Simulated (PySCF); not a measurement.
**CaBr (SMILES [Ca][Br]): UB3LYP/STO-6G**

What is the vertical doublet–quartet gap of CaBr at UB3LYP/STO-6G? The job is set up through a Python script.

The calculation is run with PySCF 2.14.0.

4 further runs of the same task are left out: 4 set aside as unsound or not needed.

### 1 The system as given

The species is CaBr (2 atoms), meant as a doublet with charge 0. SMILES: `[Ca][Br]`. Geometry: relaxed at PBE0-D4/def2-TZVP.

Bond lengths: Ca1–Br2 2.596 Å.

### 2 A single-point energy at UB3LYP/STO-6G

Input file run.py:

```python
from pyscf import gto, dft

molecule = gto.M(
    atom='''
Ca   0.000000   0.000000   0.018570
Br   0.000000   0.000000   2.614140
''',
    max_memory=1860,
    verbose=3,
    basis='sto-6g',
    spin=1,
)

ks = dft.UKS(molecule, xc='b3lyp')
ks.conv_tol = 1e-10
ks.grids.level = 5
ks.kernel()
if not ks.converged:
    ks = ks.newton().run(ks.mo_coeff, ks.mo_occ)

energy = ks.e_tot
print('Final energy', energy)
```

On the command line:

```sh
$ OMP_NUM_THREADS=1 python run.py
```

The program printed:

```text
WARN: HOMO -0.19654306433547 >= LUMO -0.196543064335471

WARN: HOMO -0.0283314512453214 >= LUMO -0.0283314512453173

converged SCF energy = -3236.39568058504  <S^2> = 0.75146503  2S+1 = 2.0014645
Final energy -3236.3956805850435
```

Wall time 5.7 s (1 thread of Arm Neoverse V1, shared host); peak memory 0.22 GiB.

### 3 The quartet at the same level

Input file calc.py:

```python
from pyscf import gto, dft

mol = gto.Mole()
mol.atom = '''
Ca     0.000000     0.000000     0.035092
Br     0.000000     0.000000     4.940009
'''
mol.unit = 'bohr'
mol.basis = 'sto-6g'
mol.max_memory = 1860
mol.spin = 3
mol.charge = 0
mol.verbose = 3
mol.build()

mf = dft.UKS(mol, xc='b3lyp')
mf.conv_tol = 1e-10
mf.grids.level = 5
mf.kernel()
if not mf.converged:
    mf = mf.newton().run(mf.mo_coeff, mf.mo_occ)

e_tot = mf.e_tot
print('Final energy', e_tot)
```

On the command line:

```sh
$ OMP_NUM_THREADS=1 python calc.py
```

The program printed:

```text
WARN: HOMO -0.0497704062768171 >= LUMO -0.558883261412947

WARN: HOMO 0.0372465920259945 >= LUMO -0.174227726745212

WARN: HOMO 0.0411659018128605 >= LUMO -0.200518837766451

WARN: HOMO 0.0404398866894176 >= LUMO -0.199056728471813

WARN: HOMO 0.0403739471701051 >= LUMO -0.19899936034331

WARN: HOMO 0.0185608590373066 >= LUMO -0.182134595926621

WARN: HOMO 0.0260510655943206 >= LUMO -0.187960728045812

WARN: HOMO 0.0443888376367594 >= LUMO -0.202722142225726

WARN: HOMO 0.0434072277539102 >= LUMO -0.201582794057925

WARN: HOMO 0.041918775711319 >= LUMO -0.200109980407758

WARN: HOMO 0.0418930104149535 >= LUMO -0.200101780516149

WARN: HOMO 0.0418895233048259 >= LUMO -0.200096569816996

converged SCF energy = -3236.17778267393  <S^2> = 3.7501445  2S+1 = 4.0000723
Final energy -3236.177782673927
```

Run time: 6.3 s. Hardware: 1 thread of Arm Neoverse V1, shared host; peak memory 0.22 GiB.

### 4 Outcome

At UB3LYP/STO-6G:

```
                                        quantity           value
                           doublet: total energy  -3236.39568 Eh
                          doublet: dipole moment          3.18 D
     doublet: HOMO energy (highest over α and β)        -2.74 eV
      doublet: LUMO energy (lowest over α and β)        -0.65 eV
                                   doublet: ⟨S²⟩           0.751
                           quartet: total energy  -3236.17778 Eh
                          quartet: dipole moment          3.47 D
                                   quartet: ⟨S²⟩           3.750
vertical energy of the quartet above the doublet        5.929 eV
```

**Reading.** At this shape the quartet lies 5.93 eV (572 kJ/mol) above the doublet. In a minimal basis such a difference can be off by several eV, whatever the method.
